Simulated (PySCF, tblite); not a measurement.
# C₃H₄F₄: bond homolysis, part 4 of 4

tblite 0.8.0 and PySCF 2.14.0. Atoms count from 0. The steps go on from the part before.

## 25. Single point (C₃H₃F₄ radical, C[C](F)C(F)(F)F): M06-2X/def2-TZVP

Geometry: PBE0-D3(BJ)/def2-SVP.

Job settings and geometry (Å):

```
{"job": {"kind": "sp", "xc": "M06-2X", "basis": "def2-TZVP", "grid": 3}, "charge": 0, "multiplicity": 2}
C      1.283385    -0.371409     0.226778
C     -0.115837     0.007860     0.491273
F     -0.389246     0.498202     1.696836
C     -1.030294     0.526185    -0.568545
F     -0.937015    -0.230750    -1.664906
F     -2.293882     0.534240    -0.158732
F     -0.722158     1.783719    -0.933363
H      1.943120     0.517113     0.199305
H      1.654616    -1.038232     1.019344
H      1.360607    -0.886619    -0.739495
```

Log:

```text
coarse grid: 44160 points
cycle   1  E = -515.3087902837  dE =  1.248e+00  |g| = 6.952e-01  |ddm| = 1.862e+00
cycle   2  E = -515.2562676546  dE =  5.252e-02  |g| = 8.707e-01  |ddm| = 7.764e-01
cycle   3  E = -515.4810500675  dE = -2.248e-01  |g| = 5.041e-02  |ddm| = 3.736e-01
cycle   4  E = -515.4820125307  dE = -9.625e-04  |g| = 2.801e-02  |ddm| = 4.608e-02
cycle   5  E = -515.4823475217  dE = -3.350e-04  |g| = 1.033e-02  |ddm| = 2.607e-02
cycle   6  E = -515.4824023495  dE = -5.483e-05  |g| = 3.424e-03  |ddm| = 9.502e-03
cycle   7  E = -515.4824137731  dE = -1.142e-05  |g| = 1.262e-03  |ddm| = 5.393e-03
cycle   8  E = -515.4824152555  dE = -1.482e-06  |g| = 4.218e-04  |ddm| = 2.071e-03
final grid: 128832 points
cycle   9  E = -515.4832077037  dE = -1.128e-05  |g| = 1.526e-03  |ddm| = 9.817e-03
cycle  10  E = -515.4832081570  dE = -4.532e-07  |g| = 1.181e-03  |ddm| = 1.787e-03
cycle  11  E = -515.4832085527  dE = -3.957e-07  |g| = 2.235e-04  |ddm| = 6.315e-04
cycle  12  E = -515.4832085734  dE = -2.071e-08  |g| = 1.125e-04  |ddm| = 2.063e-04
cycle  13  E = -515.4832085803  dE = -6.895e-09  |g| = 2.888e-05  |ddm| = 1.027e-04
converged SCF energy = -515.4832085803
```

Run time: 44 s. Hardware: 1 thread of Arm Neoverse V2, shared host; peak memory 1.1 GiB.

## 26. Relaxing the molecule with GFN2-xTB

This step treats C₃H₃F₄ radical, labelled `[CH2][C@@H](F)C(F)(F)F` (the label fixes atoms and charge, not where charge and spin sit).

Job settings and geometry (Å):

```
{"job": {"kind": "relax", "xc": "GFN2-xTB", "basis": "xTB"}, "charge": 0, "multiplicity": 2}
C      1.247300    -0.413600     0.185600
C     -0.264900    -0.324000     0.411400
F     -0.487600     0.128000     1.700200
C     -0.971600     0.607200    -0.562300
F     -0.838000     0.121500    -1.776300
F     -2.278600     0.667900    -0.276900
F     -0.468900     1.832600    -0.520900
H      1.701500    -1.073000     0.930900
H      1.448900    -0.794700    -0.819600
H     -0.739200    -1.326000     0.335100
```

Log:

```text
step      E/eV     max force
  0    -728.76231    2.527
  1    -728.90154    1.600
  2    -728.98046    0.715
  3    -729.01777    0.641
  4    -729.05577    0.555
  5    -729.06901    0.548
  6    -729.08164    0.438
  7    -729.09601    0.295
  8    -729.10782    0.284
  9    -729.11615    0.246
 10    -729.12169    0.224
 11    -729.12594    0.193
 12    -729.12918    0.178
 13    -729.13158    0.155
 14    -729.13342    0.104
 15    -729.13500    0.116
 16    -729.13650    0.101
 17    -729.13792    0.126
 18    -729.13913    0.123
 19    -729.14017    0.100
 20    -729.14111    0.109
 21    -729.14202    0.084
 22    -729.14277    0.069
 23    -729.14325    0.060
 24    -729.14372    0.067
 25    -729.14434    0.095
 26    -729.14504    0.087
 27    -729.14564    0.070
 28    -729.14607    0.070
 29    -729.14649    0.061
 30    -729.14703    0.079
 31    -729.14764    0.072
 32    -729.14824    0.068
 33    -729.14884    0.069
 34    -729.14957    0.103
 35    -729.15058    0.146
 36    -729.15184    0.156
 37    -729.15324    0.137
 38    -729.15406    0.228
 39    -729.15589    0.152
 40    -729.15739    0.120
 41    -729.15959    0.116
 42    -729.16025    0.183
 43    -729.16133    0.122
 44    -729.16313    0.117
 45    -729.16467    0.101
 46    -729.16658    0.123
 47    -729.16700    0.098
 48    -729.16754    0.054
 49    -729.16794    0.074
 50    -729.16852    0.062
 51    -729.16881    0.053
 52    -729.16899    0.046
 53    -729.16912    0.039
 54    -729.16926    0.027
 55    -729.16937    0.026
 56    -729.16944    0.029
 57    -729.16950    0.028
 58    -729.16955    0.025
 59    -729.16961    0.029
 60    -729.16967    0.021
 61    -729.16973    0.020
 62    -729.16976    0.022
 63    -729.16982    0.022
 64    -729.16990    0.029
 65    -729.17002    0.038
 66    -729.17016    0.038
 67    -729.17027    0.032
 68    -729.17032    0.027
 69    -729.17036    0.025
 70    -729.17042    0.054
 71    -729.17055    0.048
 72    -729.17089    0.051
 73    -729.17115    0.035
 74    -729.17126    0.014
 75    -729.17128    0.008
```

The steps of the relaxation: (not every step is listed)

```csv
step,energy from step 0 (eV),largest force (eV/Å)
0,0.0000,2.5271
1,-0.1392,1.6001
2,-0.2182,0.7149
3,-0.2555,0.6410
4,-0.2935,0.5549
5,-0.3067,0.5484
6,-0.3193,0.4385
7,-0.3337,0.2952
8,-0.3455,0.2841
14,-0.3711,0.1039
20,-0.3788,0.1085
26,-0.3827,0.0874
32,-0.3859,0.0681
38,-0.3918,0.2281
44,-0.4008,0.1167
50,-0.4062,0.0617
56,-0.4071,0.0289
62,-0.4075,0.0219
68,-0.4080,0.0273
70,-0.4081,0.0541
71,-0.4082,0.0479
72,-0.4086,0.0506
73,-0.4088,0.0350
74,-0.4090,0.0139
75,-0.4090,0.0081
```

Distances of close pairs at the start and the end, largest changes first:

```
 bond  before (Å)  after (Å)  change (Å)
C0–C1       1.532      1.464      -0.068
C1–C3       1.521      1.561      +0.039
C3–F4       1.314      1.339      +0.025
C0–H8       1.094      1.070      -0.024
C0–H7       1.094      1.071      -0.023
C1–F2       1.384      1.369      -0.014
C1–H9       1.111      1.104      -0.008
C3–F5       1.339      1.334      -0.006
```

The final coordinates are the input of the step that follows.

## 27. Harmonic vibrations with GFN2-xTB

Job settings and geometry (Å):

```
{"job": {"kind": "ir", "xc": "GFN2-xTB", "basis": "xTB"}, "charge": 0, "multiplicity": 2}
C      1.119134    -0.669569     0.146508
C     -0.305759    -0.476518     0.420195
F     -0.531468    -0.066436     1.707070
C     -0.926380     0.608693    -0.513874
F     -0.809984     0.230856    -1.793437
F     -2.225741     0.790341    -0.274655
F     -0.323769     1.788556    -0.391423
H      1.842342    -0.247517     0.813697
H      1.418840    -1.146224    -0.763438
H     -0.908356    -1.386373     0.256566
```

Log:

```text
mode    cm-1     km/mol
  1      57.4      2.19
  2     148.6      1.85
  3     180.6      3.14
  4     223.3      1.81
  5     314.7      4.50
  6     372.2      5.28
  7     443.5     13.83
  8     481.5     23.56
  9     501.6     49.20
 10     526.4      1.88
 11     627.9     70.02
 12     785.5     19.98
 13     881.1     17.20
 14    1067.5    230.01
 15    1076.8     20.96
 16    1088.2    315.15
 17    1115.6    150.09
 18    1136.8     58.87
 19    1201.3    103.76
 20    1260.2      4.36
 21    1345.6      8.32
 22    2844.1      9.70
 23    3159.9      0.70
 24    3219.5      0.56
ZPE 143.910  H(298)-E 166.190  G(298)-E 59.353 kJ/mol  S 358.33 J/(mol K)
```

The strongest bands and the atoms that carry them (share of the mass-weighted mode):

```
cm⁻¹  km/mol                               atoms
 482    23.6  H8 25 %, H7 22 %, C0 17 %, F5 11 %
 502    49.2  F6 18 %, F5 12 %, H7 12 %, F2 11 %
 628    70.0  F4 23 %, F5 20 %, C1 20 %, C3 14 %
1068   230.0                    C3 46 %, H9 19 %
1088   315.1                    C3 68 %, F4 18 %
1116   150.1                    C3 51 %, C1 25 %
1137    58.9           H9 29 %, C1 24 %, C0 20 %
1201   103.8                    H9 58 %, C3 29 %
```

## 28. Optimising the geometry at PBE0-D3(BJ)/def2-SVP

This step treats C3H3F4 radical, labelled `[CH2][C@@H](F)C(F)(F)F` (the label fixes atoms and charge, not where charge and spin sit).

Settings changed since step 27:

```diff
@@ -1,2 +1,2 @@
-{"job": {"kind": "ir", "xc": "GFN2-xTB", "basis": "xTB"}, "charge": 0, "multiplicity": 2}
+{"job": {"xc": "PBE0", "basis": "def2-SVP", "d3": "d3bj", "grid": 1, "kind": "geom"}, "charge": 0, "multiplicity": 2}
 C      1.119134    -0.669569     0.146508
```

Log:

```text
step   0  E = -514.53700353  max force = 0.014809
step   1  E = -514.53667603  max force = 0.008129
step   2  E = -514.53787719  max force = 0.005925
step   3  E = -514.53828789  max force = 0.002424
step   4  E = -514.53840644  max force = 0.001586
step   5  E = -514.53846921  max force = 0.001325
step   6  E = -514.53849938  max force = 0.000718
step   7  E = -514.53850299  max force = 0.000532
step   8  E = -514.53850766  max force = 0.000346
optimisation converged
```

Run time: 57 s. Hardware: 1 thread of Arm Neoverse V2, shared host.

The steps of the relaxation: (the energy doesn't fall at every step)

| step | energy from step 0 (eV) | largest force component (eV/Å) |
| --- | --- | --- |
| 0 | 0.0000 | 0.7615 |
| 1 | 0.0089 | 0.4180 |
| 2 | -0.0238 | 0.3047 |
| 3 | -0.0349 | 0.1246 |
| 4 | -0.0382 | 0.0816 |
| 5 | -0.0399 | 0.0681 |
| 6 | -0.0407 | 0.0369 |
| 7 | -0.0408 | 0.0274 |
| 8 | -0.0409 | 0.0178 |

Distances of close pairs at the start and the end, largest changes first:

```csv
bond,before (Å),after (Å),change (Å)
C1–C3,1.561,1.533,-0.028
C0–H8,1.070,1.090,+0.020
C0–H7,1.071,1.091,+0.020
C0–C1,1.464,1.478,+0.014
C1–H9,1.104,1.108,+0.005
C3–F5,1.334,1.329,-0.004
C3–F4,1.339,1.335,-0.004
C1–F2,1.369,1.366,-0.003
```

The next job starts from the end point, and lists it.

```
                         at the end point                value
  point group (found at 0.08 Å tolerance)                   C1
rotational constants (GHz, main isotopes)  3.624, 2.463, 2.023
                        dipole moment (D)                 2.03
                                     ⟨S²⟩                0.755
```

## 29. Single point (C₃H₃F₄ radical, [CH2][C@@H](F)C(F)(F)F): M06-2X/def2-TZVP

Geometry: PBE0-D3(BJ)/def2-SVP.

Job settings and geometry (Å):

```
{"job": {"kind": "sp", "xc": "M06-2X", "basis": "def2-TZVP", "grid": 3}, "charge": 0, "multiplicity": 2}
C      0.851966    -0.840128     0.603416
C     -0.505005    -0.284061     0.420361
F     -0.874421     0.478921     1.492139
C     -0.622322     0.598430    -0.827607
F     -0.348882    -0.129485    -1.913347
F     -1.853829     1.082404    -0.953407
F      0.224285     1.621641    -0.787716
H      1.489869    -0.432175     1.388416
H      1.238651    -1.581231    -0.096723
H     -1.252612    -1.089851     0.280549
```

Log:

```text
coarse grid: 44160 points
cycle   1  E = -515.2923508589  dE =  1.207e+00  |g| = 7.072e-01  |ddm| = 1.795e+00
cycle   2  E = -515.2363975311  dE =  5.595e-02  |g| = 8.943e-01  |ddm| = 8.197e-01
cycle   3  E = -515.4733235681  dE = -2.369e-01  |g| = 4.421e-02  |ddm| = 3.923e-01
cycle   4  E = -515.4742372003  dE = -9.136e-04  |g| = 2.412e-02  |ddm| = 5.012e-02
cycle   5  E = -515.4744967276  dE = -2.595e-04  |g| = 8.532e-03  |ddm| = 2.173e-02
cycle   6  E = -515.4745352934  dE = -3.857e-05  |g| = 3.440e-03  |ddm| = 7.835e-03
cycle   7  E = -515.4745432841  dE = -7.991e-06  |g| = 9.922e-04  |ddm| = 4.120e-03
final grid: 128832 points
cycle   8  E = -515.4754132546  dE = -1.199e-05  |g| = 1.932e-03  |ddm| = 9.537e-03
cycle   9  E = -515.4754138444  dE = -5.898e-07  |g| = 1.606e-03  |ddm| = 2.141e-03
cycle  10  E = -515.4754145547  dE = -7.102e-07  |g| = 2.484e-04  |ddm| = 8.626e-04
cycle  11  E = -515.4754145822  dE = -2.757e-08  |g| = 1.399e-04  |ddm| = 2.417e-04
cycle  12  E = -515.4754145922  dE = -1.000e-08  |g| = 2.672e-05  |ddm| = 1.331e-04
cycle  13  E = -515.4754145930  dE = -7.412e-10  |g| = 1.180e-05  |ddm| = 4.332e-05
converged SCF energy = -515.4754145930
```

Wall time 50 s (1 thread of Arm Neoverse V2, shared host).

## 30. Bond homolysis: M06-2X/def2-TZVP

This step combines the energies above: geometries from PBE0-D3(BJ)/def2-SVP, zero-point and thermal terms from GFN2-xTB.

Job settings and geometry (Å):

```
{"job": {"kind": "bd", "cap": 6, "geom": {"xc": "PBE0", "basis": "def2-SVP", "d3": "d3bj", "grid": 1}, "level": {"xc": "M06-2X", "basis": "def2-TZVP", "grid": 3}}, "charge": 0, "multiplicity": 1}
C      1.231035    -0.407451     0.190905
C     -0.254188    -0.332659     0.434448
F     -0.505059     0.135644     1.696975
C     -0.969079     0.592565    -0.541709
F     -0.834810     0.125340    -1.787603
F     -2.267577     0.669598    -0.268133
F     -0.469331     1.826723    -0.509897
H      1.680083     0.590254     0.294961
H      1.690007    -1.082055     0.925884
H      1.439916    -0.787863    -0.818377
H     -0.729821    -1.323341     0.329772
```

Output (the driver's rows laid out field by field):

```text
homolysis bond by bond, M06-2X/def2-TZVP // PBE0-D3(BJ)/def2-SVP

row 1
  atoms                   0 1
  elements                C C
  length                  1.5069
  fragments               formula CH3, charge 0, multiplicity 2, smiles [CH3], kept yes, pieces 1, point_group D3h, largest_spin C 1.111; formula C2HF4, charge 0, multiplicity 2, smiles F[CH]C(F)(F)F, kept yes, pieces 1, point_group C1, largest_spin C 0.915
  electronic              426.17
  zero_kelvin             393.5
  enthalpy                401.54
  free_energy             347.01

row 2
  atoms                   1 2
  elements                C F
  length                  1.3698
  fragments               formula C3H4F3, charge 0, multiplicity 2, smiles C[CH]C(F)(F)F, kept yes, pieces 1, point_group C1, largest_spin C 0.965; formula F, charge 0, multiplicity 2, smiles [F], kept yes, pieces 1
  electronic              481.6
  zero_kelvin             463.32
  enthalpy                469.12
  free_energy             420.81

row 3
  atoms                   3 4
  elements                C F
  length                  1.3374
  fragments               formula C3H4F3, charge 0, multiplicity 2, smiles C[C@@H](F)[C](F)F, kept yes, pieces 1, point_group C1, largest_spin C 0.834; formula F, charge 0, multiplicity 2, smiles [F], kept yes, pieces 1
  electronic              539.41
  zero_kelvin             527.37
  enthalpy                532.29
  free_energy             485.9

row 4
  atoms                   1 3
  elements                C C
  length                  1.5232
  fragments               formula C2H4F, charge 0, multiplicity 2, smiles C[CH]F, kept yes, pieces 1, point_group C1, largest_spin C 0.928; formula CF3, charge 0, multiplicity 2, smiles F[C](F)F, kept yes, pieces 1, point_group C3v, largest_spin C 0.805
  electronic              420.98
  zero_kelvin             402.24
  enthalpy                406.62
  free_energy             348.06

row 5
  atoms                   1 10
  elements                C H
  length                  1.1039
  fragments               formula C3H3F4, charge 0, multiplicity 2, smiles C[C](F)C(F)(F)F, kept yes, pieces 1, point_group C1, largest_spin C 0.865; formula H, charge 0, multiplicity 2, smiles [H], kept yes, pieces 1
  electronic              442.09
  zero_kelvin             405.47
  enthalpy                413.0
  free_energy             373.42

row 6
  atoms                   0 7
  elements                C H
  length                  1.099
  fragments               formula C3H3F4, charge 0, multiplicity 2, smiles [CH2][C@@H](F)C(F)(F)F, kept yes, pieces 1, point_group C1, largest_spin C 1.041; formula H, charge 0, multiplicity 2, smiles [H], kept yes, pieces 1
  electronic              462.55
  zero_kelvin             422.74
  enthalpy                429.66
  free_energy             392.54
```

It took 8.4 min on 1 thread of Arm Neoverse V2, shared host.

Some single points behind these values are not shown above.

Dissociation energies (kJ/mol, gas phase, 298 K for the thermal columns):

```csv
bond,fragments,electronic,enthalpy,free energy
C0–C1,[CH3] + F[CH]C(F)(F)F,426.2,401.5,347.0
C1–F2,C[CH]C(F)(F)F + [F],481.6,469.1,420.8
C3–F4,C[C@@H](F)[C](F)F + [F],539.4,532.3,485.9
C1–C3,C[CH]F + F[C](F)F,421.0,406.6,348.1
C1–H10,C[C](F)C(F)(F)F + [H],442.1,413.0,373.4
C0–H7,[CH2][C@@H](F)C(F)(F)F + [H],462.6,429.7,392.5
```

## 31. Outcome

What follows sums up all 4 parts.

| quantity | value |
| --- | --- |
| strongest single infrared mode (GFN2-xTB) | 1076 cm⁻¹, 262 km/mol |
| zero-point energy (GFN2-xTB) | 43.9 kcal/mol |
| point group | C1 |
| rotational constants (main isotopes) | 3.56, 2.40, 1.97 GHz |
| bond enthalpy (ΔH), C0–C1 (M06-2X/def2-TZVP) | 401.5 kJ/mol |
| bond enthalpy (ΔH), C1–F2 (M06-2X/def2-TZVP) | 469.1 kJ/mol |
| bond enthalpy (ΔH), C3–F4 (M06-2X/def2-TZVP) | 532.3 kJ/mol |
| bond enthalpy (ΔH), C1–C3 (M06-2X/def2-TZVP) | 406.6 kJ/mol |
| bond enthalpy (ΔH), C1–H10 (M06-2X/def2-TZVP) | 413.0 kJ/mol |
| bond enthalpy (ΔH), C0–H7 (M06-2X/def2-TZVP) | 429.7 kJ/mol |

What this shows: No mode is imaginary among the 27: a minimum at this level. The strongest single mode, at 1076 cm⁻¹, moves mainly C3. GFN2-xTB is a fitted tight-binding method: band positions and strengths are rough. Its intensities can rank the bands wrongly. Relaxing lowered the energy by 0.027 eV in 5 steps; the close pair that moved most is C1–C3, from 1.536 to 1.523 Å (PBE0/def2-SVP). No frequency check was run at this level, so the end point may be a saddle. At M06-2X/def2-TZVP the bond enthalpy (ΔH) runs from 401.5 kJ/mol (C0–C1) to 532.3 kJ/mol (C3–F4).
